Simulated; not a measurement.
**C2H3Be2N: geometry and frequencies at several levels**

The task, for C2H3Be2N: geometry and frequencies at several levels.

Method: the levels named in each step.

## 1. The system as given

Bond lengths: Be1–Be2 1.825 Å, Be1–N3 1.619 Å, Be2–C4 1.719 Å, N3–C4 1.268 Å, C4–C5 1.508 Å, C5–H6 1.089 Å, C5–H7 1.094 Å, C5–H8 1.093 Å. Angles: Be1–Be2–C4 80.4°, Be2–Be1–N3 80.2°, Be1–N3–C4 104.3°, Be2–C4–N3 95.0°, Be2–C4–C5 145.7°, N3–C4–C5 119.3°, C4–C5–H6 109.4°, C4–C5–H7 109.3°, C4–C5–H8 111.8°, H6–C5–H7 107.8°, H6–C5–H8 109.3°, H7–C5–H8 109.1°.

Coordinates:

```xyz
8

Be    1.7349   -0.0301    0.8854
Be    1.3561   -0.2178   -0.8903
N     0.1221    0.1043    0.9320
C    -0.2375   -0.0149   -0.2784
C    -1.7040    0.0601   -0.6226
H    -1.8683    0.8696   -1.3319
H    -2.0102   -0.8736   -1.1031
H    -2.3214    0.2262    0.2634
```

## 2. A rough first relaxation, PBE-D4/def2-SVP

Input file input.yaml:

```yaml
crystal:
  periodic: [false, false, false]
  atoms:
    - { symbol: Be, position_ang: [1.7349, -0.03015, 0.88537] }
    - { symbol: Be, position_ang: [1.35609, -0.21783, -0.89026] }
    - { symbol: "N", position_ang: [0.1221, 0.10431, 0.93202] }
    - { symbol: C, position_ang: [-0.23748, -0.01486, -0.27837] }
    - { symbol: C, position_ang: [-1.70396, 0.06013, -0.62256] }
    - { symbol: H, position_ang: [-1.86832, 0.86955, -1.33192] }
    - { symbol: H, position_ang: [-2.0102, -0.87355, -1.10307] }
    - { symbol: H, position_ang: [-2.32144, 0.22624, 0.26336] }
basis:
  gaussian: { orbitals: def2-SVP }
hamiltonian:
  xc: pbe
  dispersion: d4
relax:
  f_tol: 0.03
  max_steps: 200
```

Run with:

```sh
> dft run input.yaml --threads 2 --pin off --max-ram 5120MiB --backend cpu --events-out ev --progress --plain --runs-dir out
```

Log, shortened:

```text
Warning: RAYON_NUM_THREADS=2 ignored (pool sized by the plan → 2); use --threads N
[...]
Functional definition: PBE
[...]
930 factors; their error is unknown
[...]
mean field -4402.49265608 eV, -161.7886209942 hartree, gradient 2.9e-6 eV, S^2 0.000000; 0 other end points of the search recorded, 0 dependent functions left out
[...]
reference -4402.49269791 eV, -161.7886225313 hartree; 15, 15 occupied and 60, 60 virtual orbitals, 930 factors
relax step   1: F+E_penalty+E_count = -4402.64315027 eV  Δ(F+E_penalty+E_count) = +0.000e0 eV  max|allowed force component| = 2.378e0 eV/Å  Δτ_max = 0.0000 Å  (31 SCF iters, accepted)
[...]
relax step   3: F+E_penalty+E_count = -4403.00441168 eV  Δ(F+E_penalty+E_count) = -8.022e-2 eV  max|allowed force component| = 7.587e-1 eV/Å  Δτ_max = 0.0703 Å  (33 SCF iters, accepted)
[...]
relax step   5: F+E_penalty+E_count = -4403.24005570 eV  Δ(F+E_penalty+E_count) = -1.353e-1 eV  max|allowed force component| = 1.122e0 eV/Å  Δτ_max = 0.1950 Å  (39 SCF iters, accepted)
[...]
relax step   7: F+E_penalty+E_count = -4403.29510999 eV  Δ(F+E_penalty+E_count) = -1.687e-3 eV  max|allowed force component| = 1.786e-1 eV/Å  Δτ_max = 0.0294 Å  (34 SCF iters, accepted)
[...]
relax step   9: F+E_penalty+E_count = -4403.29713825 eV  Δ(F+E_penalty+E_count) = -1.940e-3 eV  max|allowed force component| = 3.277e-2 eV/Å  Δτ_max = 0.0072 Å  (33 SCF iters, accepted)
[...]
relax step  10: F+E_penalty+E_count = -4403.29720014 eV  Δ(F+E_penalty+E_count) = -6.190e-5 eV  max|allowed force component| = 9.036e-3 eV/Å  Δτ_max = 0.0034 Å  (27 SCF iters, accepted)
930 factors; their error is unknown
[...]
mean field -4403.15022209 eV, -161.8127860993 hartree, gradient 1.6e-5 eV, S^2 0.000000; 1 other end points of the search recorded, 0 dependent functions left out
[...]
reference -4403.15026220 eV, -161.8127875736 hartree; 15, 15 occupied and 60, 60 virtual orbitals, 930 factors
Total energy: -4403.29724026 eV, -161.8181889174 hartree
Atom 0 at     1.832021     0.001667     1.183808 Å, force    -0.001273     0.000442    -0.000427 eV/Å
Atom 1 at     1.349049    -0.205577    -0.761690 Å, force     0.000034    -0.000737     0.001825 eV/Å
Atom 2 at     0.358256     0.056287     0.673454 Å, force    -0.001970    -0.001725    -0.009036 eV/Å
Atom 3 at    -0.291642    -0.034055    -0.451743 Å, force     0.004113     0.003038     0.006634 eV/Å
Atom 4 at    -1.759308     0.061951    -0.631443 Å, force    -0.006111    -0.000810     0.002239 eV/Å
Atom 5 at    -1.983141     0.878951    -1.350207 Å, force     0.001943     0.000631     0.000357 eV/Å
Atom 6 at    -2.124146    -0.864286    -1.124698 Å, force     0.001347    -0.000420     0.000392 eV/Å
Atom 7 at    -2.309397     0.228901     0.317090 Å, force     0.001917    -0.000418    -0.001984 eV/Å
Dipole moment:    -0.583082     0.046162    -0.005800 e Å
```

Run time: 11 s. Hardware: 2 threads of Arm Neoverse V2, shared host; peak memory 0.12 GiB.

The steps of the relaxation:

```
step  E - E(step 1) (eV)  largest force component (eV/Å)
   1              0.0000                          2.3784
   2             -0.2810                          0.8975
   3             -0.3613                          0.7587
   4             -0.4616                          1.2735
   5             -0.5969                          1.1221
   6             -0.6503                          0.2258
   7             -0.6520                          0.1786
   8             -0.6520                          0.3240
   9             -0.6540                          0.0328
  10             -0.6541                          0.0090
```

Step 1 is the start.

Before: Bond lengths: Be1–Be2 1.825 Å, Be1–N3 1.619 Å, Be2–C4 1.719 Å, N3–C4 1.268 Å, C4–C5 1.508 Å, C5–H6 1.089 Å, C5–H7 1.094 Å, C5–H8 1.093 Å. Angles: Be1–Be2–C4 80.4°, Be2–Be1–N3 80.2°, Be1–N3–C4 104.3°, Be2–C4–N3 95.0°, Be2–C4–C5 145.7°, N3–C4–C5 119.3°, C4–C5–H6 109.4°, C4–C5–H7 109.3°, C4–C5–H8 111.8°, H6–C5–H7 107.8°, H6–C5–H8 109.3°, H7–C5–H8 109.1°.

After: Bond lengths: Be1–Be2 2.015 Å, Be1–N3 1.561 Å, Be2–N3 1.763 Å, Be2–C4 1.678 Å, N3–C4 1.303 Å, C4–C5 1.482 Å, C5–H6 1.111 Å, C5–H7 1.111 Å, C5–H8 1.109 Å. Angles (14 of 16 angles, heavy atoms first): Be1–Be2–N3 48.2°, Be1–Be2–C4 92.6°, N3–Be2–C4 44.4°, Be2–Be1–N3 57.4°, Be1–N3–Be2 74.4°, Be1–N3–C4 138.7°, Be2–N3–C4 64.3°, Be2–C4–N3 71.3°, Be2–C4–C5 162.3°, N3–C4–C5 126.5°, C4–C5–H6 109.0°, C4–C5–H7 109.0°, C4–C5–H8 113.4°, H6–C5–H7 105.1°.

## 3. Relaxation, HF/STO-3G

Input file input.yaml:

```yaml
crystal:
  periodic: [false, false, false]
  atoms:
    - { symbol: Be, position_ang: [1.83202079, 0.00166675, 1.18380767] }
    - { symbol: Be, position_ang: [1.34904861, -0.20557704, -0.76169014] }
    - { symbol: "N", position_ang: [0.35825561, 0.05628733, 0.6734536] }
    - { symbol: C, position_ang: [-0.2916417, -0.03405482, -0.45174339] }
    - { symbol: C, position_ang: [-1.75930843, 0.06195087, -0.63144305] }
    - { symbol: H, position_ang: [-1.98314124, 0.87895137, -1.35020703] }
    - { symbol: H, position_ang: [-2.1241462, -0.8642856, -1.12469764] }
    - { symbol: H, position_ang: [-2.30939744, 0.22890113, 0.31708999] }
basis:
  gaussian: { orbitals: STO-3G }
hamiltonian:
  xc: hf
relax:
  f_tol: 0.002
  max_steps: 150
```

Run with:

```sh
> dft run input.yaml --threads 2 --pin off --max-ram 5120MiB --backend cpu --events-out ev --progress --plain --runs-dir out
```

Log, shortened:

```text
Warning: RAYON_NUM_THREADS=2 ignored (pool sized by the plan → 2); use --threads N
[...]
Functional definition: HF
[...]
406 factors; integrals over basis functions are off by at most 6.3e-4 eV
[...]
mean field -4328.04947392 eV, -159.0528845094 hartree, gradient 2.1e-5 eV, S^2 0.000000; 0 other end points of the search recorded, 0 dependent functions left out
[...]
reference -4328.04947392 eV, -159.0528845094 hartree; 15, 15 occupied and 13, 13 virtual orbitals, 406 factors
relax step   1: F+E_penalty+E_count = -4328.04947392 eV  Δ(F+E_penalty+E_count) = +0.000e0 eV  max|allowed force component| = 3.045e0 eV/Å  Δτ_max = 0.0000 Å  (65 SCF iters, accepted)
[...]
relax step   6: F+E_penalty+E_count = -4328.41183647 eV  Δ(F+E_penalty+E_count) = -2.288e-4 eV  max|allowed force component| = 2.864e-2 eV/Å  Δτ_max = 0.0044 Å  (30 SCF iters, accepted)
[...]
reference -4328.41187152 eV, -159.0662023754 hartree; 15, 15 occupied and 13, 13 virtual orbitals, 406 factors
Total energy: -4328.41187152 eV, -159.0662023754 hartree
Atom 0 at     1.805812    -0.005372     1.108554 Å, force     0.000891     0.000006     0.000407 eV/Å
Atom 1 at     1.330340    -0.191705    -0.660299 Å, force    -0.000786     0.000066     0.000447 eV/Å
Atom 2 at     0.374161     0.055146     0.673531 Å, force     0.001813     0.000047     0.001077 eV/Å
Atom 3 at    -0.261132    -0.038722    -0.469483 Å, force    -0.001431    -0.000157    -0.001817 eV/Å
Atom 4 at    -1.769565     0.059971    -0.652308 Å, force    -0.001403    -0.000035    -0.001011 eV/Å
Atom 5 at    -1.993373     0.879429    -1.331331 Å, force     0.000829    -0.000015     0.000285 eV/Å
Atom 6 at    -2.134064    -0.858153    -1.107162 Å, force     0.000850     0.000007     0.000224 eV/Å
Atom 7 at    -2.280488     0.223247     0.293068 Å, force    -0.000763     0.000081     0.000387 eV/Å
Dipole moment:    -0.482819     0.055201     0.127657 e Å
```

Wall time 2.3 s (2 threads of Arm Neoverse V2, shared host); peak memory 0.1 GiB.

The steps of the relaxation:

| step | E - E(step 1) (eV) | largest force component (eV/Å) |
| --- | --- | --- |
| 1 | 0.0000 | 3.0451 |
| 2 | -0.3277 | 0.8521 |
| 3 | -0.3577 | 0.2576 |
| 4 | -0.3602 | 0.1628 |
| 5 | -0.3621 | 0.0928 |
| 6 | -0.3624 | 0.0286 |
| 7 | -0.3624 | 0.0018 |

Step 1 is the start.

Before: Bond lengths: Be1–Be2 2.015 Å, Be1–N3 1.561 Å, Be2–N3 1.763 Å, Be2–C4 1.678 Å, N3–C4 1.303 Å, C4–C5 1.482 Å, C5–H6 1.111 Å, C5–H7 1.111 Å, C5–H8 1.109 Å. Angles (14 of 16 angles, heavy atoms first): Be1–Be2–N3 48.2°, Be1–Be2–C4 92.6°, N3–Be2–C4 44.4°, Be2–Be1–N3 57.4°, Be1–N3–Be2 74.4°, Be1–N3–C4 138.7°, Be2–N3–C4 64.3°, Be2–C4–N3 71.3°, Be2–C4–C5 162.3°, N3–C4–C5 126.5°, C4–C5–H6 109.0°, C4–C5–H7 109.0°, C4–C5–H8 113.4°, H6–C5–H7 105.1°.

After: Bond lengths: Be1–Be2 1.841 Å, Be1–N3 1.498 Å, Be2–N3 1.660 Å, Be2–C4 1.610 Å, N3–C4 1.311 Å, C4–C5 1.523 Å, C5–H6 1.088 Å, C5–H7 1.088 Å, C5–H8 1.087 Å. Angles (14 of 16 angles, heavy atoms first): Be1–Be2–N3 50.3°, Be1–Be2–C4 97.6°, N3–Be2–C4 47.2°, Be2–Be1–N3 58.5°, Be1–N3–Be2 71.1°, Be1–N3–C4 135.5°, Be2–N3–C4 64.4°, Be2–C4–N3 68.4°, Be2–C4–C5 166.2°, N3–C4–C5 125.5°, C4–C5–H6 109.1°, C4–C5–H7 109.1°, C4–C5–H8 111.8°, H6–C5–H7 107.8°.

## 4. Frequencies, HF/STO-3G

Input file input.yaml:

```yaml
crystal:
  periodic: [false, false, false]
  atoms:
    - { symbol: Be, position_ang: [1.80581169, -0.00537247, 1.10855412] }
    - { symbol: Be, position_ang: [1.33034025, -0.19170495, -0.66029909] }
    - { symbol: "N", position_ang: [0.37416051, 0.05514646, 0.67353057] }
    - { symbol: C, position_ang: [-0.261132, -0.03872162, -0.46948275] }
    - { symbol: C, position_ang: [-1.76956475, 0.05997062, -0.6523084] }
    - { symbol: H, position_ang: [-1.99337302, 0.87942859, -1.33133073] }
    - { symbol: H, position_ang: [-2.1340643, -0.85815325, -1.10716203] }
    - { symbol: H, position_ang: [-2.28048838, 0.22324661, 0.29306833] }
basis:
  gaussian: { orbitals: STO-3G }
hamiltonian:
  xc: hf
phonons: {}
```

Run with:

```sh
> dft run input.yaml --threads 2 --pin off --max-ram 5120MiB --backend cpu --events-out ev --progress --plain --runs-dir out
```

Log, shortened:

```text
Warning: RAYON_NUM_THREADS=2 ignored (pool sized by the plan → 2); use --threads N
[...]
[... 1 set-up line as earlier in the session ...]
[...]
407 factors; integrals over basis functions are off by at most 5.9e-4 eV
[...]
mean field -4328.41184261 eV, -159.0662013130 hartree, gradient 2.2e-5 eV, S^2 0.000000; 0 other end points of the search recorded, 0 dependent functions left out
[...]
reference -4328.41184261 eV, -159.0662013130 hartree; 15, 15 occupied and 13, 13 virtual orbitals, 407 factors
[...]
407 factors; integrals over basis functions are off by at most 5.9e-4 eV
mean field -4328.41177324 eV, -159.0661987637 hartree, gradient 2.0e-6 eV, S^2 0.000000; 0 other end points of the search recorded, 0 dependent functions left out
[...]
reference -4328.41177324 eV, -159.0661987637 hartree; 15, 15 occupied and 13, 13 virtual orbitals, 407 factors
[...]
407 factors; integrals over basis functions are off by at most 5.9e-4 eV
[...]
Total energy: -4328.41184261 eV, -159.0662013130 hartree
Atom 0 at     1.805812    -0.005372     1.108554 Å, force     0.000910     0.000002     0.000389 eV/Å
Atom 1 at     1.330340    -0.191705    -0.660299 Å, force    -0.000874     0.000073     0.000445 eV/Å
Atom 2 at     0.374161     0.055146     0.673531 Å, force     0.001789     0.000054     0.001112 eV/Å
Atom 3 at    -0.261132    -0.038722    -0.469483 Å, force    -0.001347    -0.000166    -0.001837 eV/Å
Atom 4 at    -1.769565     0.059971    -0.652308 Å, force    -0.001400    -0.000034    -0.000992 eV/Å
Atom 5 at    -1.993373     0.879429    -1.331331 Å, force     0.000838    -0.000022     0.000284 eV/Å
Atom 6 at    -2.134064    -0.858153    -1.107162 Å, force     0.000860     0.000012     0.000221 eV/Å
Atom 7 at    -2.280488     0.223247     0.293068 Å, force    -0.000776     0.000081     0.000378 eV/Å
Dipole moment:    -0.482818     0.055200     0.127653 e Å
Vibrations: 78.32 158.42 336.17 434.64 572.79 791.58 897.06 1052.16 1180.38 1255.46 1457.05 1686.33 1781.38 1793.08 1836.60 3560.26 3736.29 3750.66 cm⁻¹, zero-point energy 1.634029 eV
```

Run time: 7.7 s. Hardware: 2 threads of Arm Neoverse V2, shared host; peak memory 0.07 GiB.

Harmonic frequencies (cm⁻¹; negative: imaginary): 78, 158, 336, 435, 573, 792, 897, 1052, 1180, 1255, 1457, 1686, 1781, 1793, 1837, 3560, 3736, 3751.

## 5. Relaxation, HF/6-31G*

Input file input.yaml:

```yaml
crystal:
  periodic: [false, false, false]
  atoms:
    - { symbol: Be, position_ang: [1.83202079, 0.00166675, 1.18380767] }
    - { symbol: Be, position_ang: [1.34904861, -0.20557704, -0.76169014] }
    - { symbol: "N", position_ang: [0.35825561, 0.05628733, 0.6734536] }
    - { symbol: C, position_ang: [-0.2916417, -0.03405482, -0.45174339] }
    - { symbol: C, position_ang: [-1.75930843, 0.06195087, -0.63144305] }
    - { symbol: H, position_ang: [-1.98314124, 0.87895137, -1.35020703] }
    - { symbol: H, position_ang: [-2.1241462, -0.8642856, -1.12469764] }
    - { symbol: H, position_ang: [-2.30939744, 0.22890113, 0.31708999] }
basis:
  gaussian: { orbitals: "6-31G*" }
hamiltonian:
  xc: hf
relax:
  f_tol: 0.002
  max_steps: 150
```

Run with:

```sh
> dft run input.yaml --threads 2 --pin off --max-ram 5120MiB --backend cpu --events-out ev --progress --plain --runs-dir out
```

Log, shortened:

```text
Warning: RAYON_NUM_THREADS=2 ignored (pool sized by the plan → 2); use --threads N
[...]
[... 1 set-up line as earlier in the session ...]
[...]
911 factors; integrals over basis functions are off by at most 4.0e-4 eV
[...]
mean field -4383.88127070 eV, -161.1046651968 hartree, gradient 9.7e-6 eV, S^2 0.000000; 0 other end points of the search recorded, 0 dependent functions left out
[...]
reference -4383.88127070 eV, -161.1046651968 hartree; 15, 15 occupied and 66, 66 virtual orbitals, 911 factors
relax step   1: F+E_penalty+E_count = -4383.88127070 eV  Δ(F+E_penalty+E_count) = +0.000e0 eV  max|allowed force component| = 1.757e0 eV/Å  Δτ_max = 0.0000 Å  (52 SCF iters, accepted)
[...]
relax step   3: F+E_penalty+E_count = -4384.03113156 eV  Δ(F+E_penalty+E_count) = -1.634e-2 eV  max|allowed force component| = 1.307e-1 eV/Å  Δτ_max = 0.0226 Å  (27 SCF iters, accepted)
[...]
reference -4384.03288910 eV, -161.1102370701 hartree; 15, 15 occupied and 66, 66 virtual orbitals, 911 factors
Total energy: -4384.03288910 eV, -161.1102370701 hartree
Atom 0 at     1.795998    -0.001800     1.129158 Å, force     0.000945     0.000006     0.000700 eV/Å
Atom 1 at     1.332850    -0.196849    -0.696285 Å, force     0.000265     0.000055    -0.000539 eV/Å
Atom 2 at     0.340508     0.056026     0.657195 Å, force    -0.000132     0.000282     0.000672 eV/Å
Atom 3 at    -0.276074    -0.036845    -0.464113 Å, force    -0.000998    -0.000597    -0.000533 eV/Å
Atom 4 at    -1.753928     0.060135    -0.641126 Å, force     0.000013     0.000249    -0.000626 eV/Å
Atom 5 at    -1.980856     0.871480    -1.326310 Å, force    -0.000072    -0.000037     0.000154 eV/Å
Atom 6 at    -2.120263    -0.851147    -1.104437 Å, force     0.000003     0.000139     0.000149 eV/Å
Atom 7 at    -2.266545     0.222840     0.300487 Å, force    -0.000024    -0.000097     0.000024 eV/Å
Dipole moment:    -0.409427     0.039267     0.048371 e Å
```

Wall time 7.1 s (2 threads of Arm Neoverse V2, shared host); peak memory 0.14 GiB.

Relaxation path:

| step | E - E(step 1) (eV) | largest force component (eV/Å) |
| --- | --- | --- |
| 1 | 0.0000 | 1.7571 |
| 2 | -0.1335 | 0.6297 |
| 3 | -0.1499 | 0.1307 |
| 4 | -0.1509 | 0.0595 |
| 5 | -0.1506 | 0.1649 |
| 6 | -0.1515 | 0.0269 |
| 7 | -0.1516 | 0.0109 |
| 8 | -0.1516 | 0.0045 |
| 9 | -0.1516 | 0.0010 |

Step 1 is the start. Step 5 was tried and not accepted.

Before: Bond lengths: Be1–Be2 2.015 Å, Be1–N3 1.561 Å, Be2–N3 1.763 Å, Be2–C4 1.678 Å, N3–C4 1.303 Å, C4–C5 1.482 Å, C5–H6 1.111 Å, C5–H7 1.111 Å, C5–H8 1.109 Å. Angles (14 of 16 angles, heavy atoms first): Be1–Be2–N3 48.2°, Be1–Be2–C4 92.6°, N3–Be2–C4 44.4°, Be2–Be1–N3 57.4°, Be1–N3–Be2 74.4°, Be1–N3–C4 138.7°, Be2–N3–C4 64.3°, Be2–C4–N3 71.3°, Be2–C4–C5 162.3°, N3–C4–C5 126.5°, C4–C5–H6 109.0°, C4–C5–H7 109.0°, C4–C5–H8 113.4°, H6–C5–H7 105.1°.

After: Bond lengths: Be1–Be2 1.893 Å, Be1–N3 1.531 Å, Be2–N3 1.697 Å, Be2–C4 1.633 Å, N3–C4 1.283 Å, C4–C5 1.492 Å, C5–H6 1.086 Å, C5–H7 1.086 Å, C5–H8 1.084 Å. Angles (14 of 16 angles, heavy atoms first): Be1–Be2–N3 50.1°, Be1–Be2–C4 95.4°, N3–Be2–C4 45.3°, Be2–Be1–N3 58.3°, Be1–N3–Be2 71.6°, Be1–N3–C4 136.3°, Be2–N3–C4 64.7°, Be2–C4–N3 70.0°, Be2–C4–C5 164.9°, N3–C4–C5 125.1°, C4–C5–H6 109.3°, C4–C5–H7 109.3°, C4–C5–H8 112.0°, H6–C5–H7 106.7°.

## 6. Frequencies, HF/6-31G*

Input file input.yaml:

```yaml
crystal:
  periodic: [false, false, false]
  atoms:
    - { symbol: Be, position_ang: [1.79599778, -0.00180028, 1.1291582] }
    - { symbol: Be, position_ang: [1.33284992, -0.19684856, -0.69628456] }
    - { symbol: "N", position_ang: [0.34050837, 0.05602574, 0.65719516] }
    - { symbol: C, position_ang: [-0.27607381, -0.036845, -0.46411276] }
    - { symbol: C, position_ang: [-1.75392836, 0.0601349, -0.64112583] }
    - { symbol: H, position_ang: [-1.98085599, 0.87148012, -1.32631022] }
    - { symbol: H, position_ang: [-2.12026295, -0.85114707, -1.10443686] }
    - { symbol: H, position_ang: [-2.26654496, 0.22284012, 0.30048688] }
basis:
  gaussian: { orbitals: "6-31G*" }
hamiltonian:
  xc: hf
phonons: {}
```

Run with:

```sh
> dft run input.yaml --threads 2 --pin off --max-ram 5120MiB --backend cpu --events-out ev --progress --plain --runs-dir out
```

Log, shortened:

```text
Warning: RAYON_NUM_THREADS=2 ignored (pool sized by the plan → 2); use --threads N
[...]
[... 1 set-up line as earlier in the session ...]
[...]
909 factors; integrals over basis functions are off by at most 3.7e-4 eV
[...]
mean field -4384.03288854 eV, -161.1102370497 hartree, gradient 1.4e-5 eV, S^2 0.000000; 0 other end points of the search recorded, 0 dependent functions left out
[...]
reference -4384.03288854 eV, -161.1102370497 hartree; 15, 15 occupied and 66, 66 virtual orbitals, 909 factors
[...]
909 factors; integrals over basis functions are off by at most 3.7e-4 eV
mean field -4384.03283273 eV, -161.1102349988 hartree, gradient 1.2e-6 eV, S^2 0.000000; 0 other end points of the search recorded, 0 dependent functions left out
[...]
reference -4384.03283273 eV, -161.1102349988 hartree; 15, 15 occupied and 66, 66 virtual orbitals, 909 factors
[...]
909 factors; integrals over basis functions are off by at most 3.7e-4 eV
[...]
Total energy: -4384.03288854 eV, -161.1102370497 hartree
Atom 0 at     1.795998    -0.001800     1.129158 Å, force     0.000947     0.000007     0.000699 eV/Å
Atom 1 at     1.332850    -0.196849    -0.696285 Å, force     0.000265     0.000055    -0.000542 eV/Å
Atom 2 at     0.340508     0.056026     0.657195 Å, force    -0.000137     0.000281     0.000672 eV/Å
Atom 3 at    -0.276074    -0.036845    -0.464113 Å, force    -0.000996    -0.000599    -0.000530 eV/Å
Atom 4 at    -1.753928     0.060135    -0.641126 Å, force     0.000014     0.000250    -0.000627 eV/Å
Atom 5 at    -1.980856     0.871480    -1.326310 Å, force    -0.000072    -0.000037     0.000155 eV/Å
Atom 6 at    -2.120263    -0.851147    -1.104437 Å, force     0.000003     0.000139     0.000149 eV/Å
Atom 7 at    -2.266545     0.222840     0.300487 Å, force    -0.000024    -0.000097     0.000024 eV/Å
Dipole moment:    -0.409426     0.039267     0.048371 e Å
Vibrations: 97.14 203.58 327.99 423.80 568.59 719.03 806.96 948.94 1090.33 1163.37 1332.44 1543.31 1603.55 1613.14 1741.12 3201.25 3264.51 3286.34 cm⁻¹, zero-point energy 1.483805 eV
```

Run time: 25 s. Hardware: 2 threads of Arm Neoverse V2, shared host; peak memory 0.14 GiB.

Harmonic frequencies (cm⁻¹; negative: imaginary): 97, 204, 328, 424, 569, 719, 807, 949, 1090, 1163, 1332, 1543, 1604, 1613, 1741, 3201, 3265, 3286.

(Part 1 of 2 ends here.)
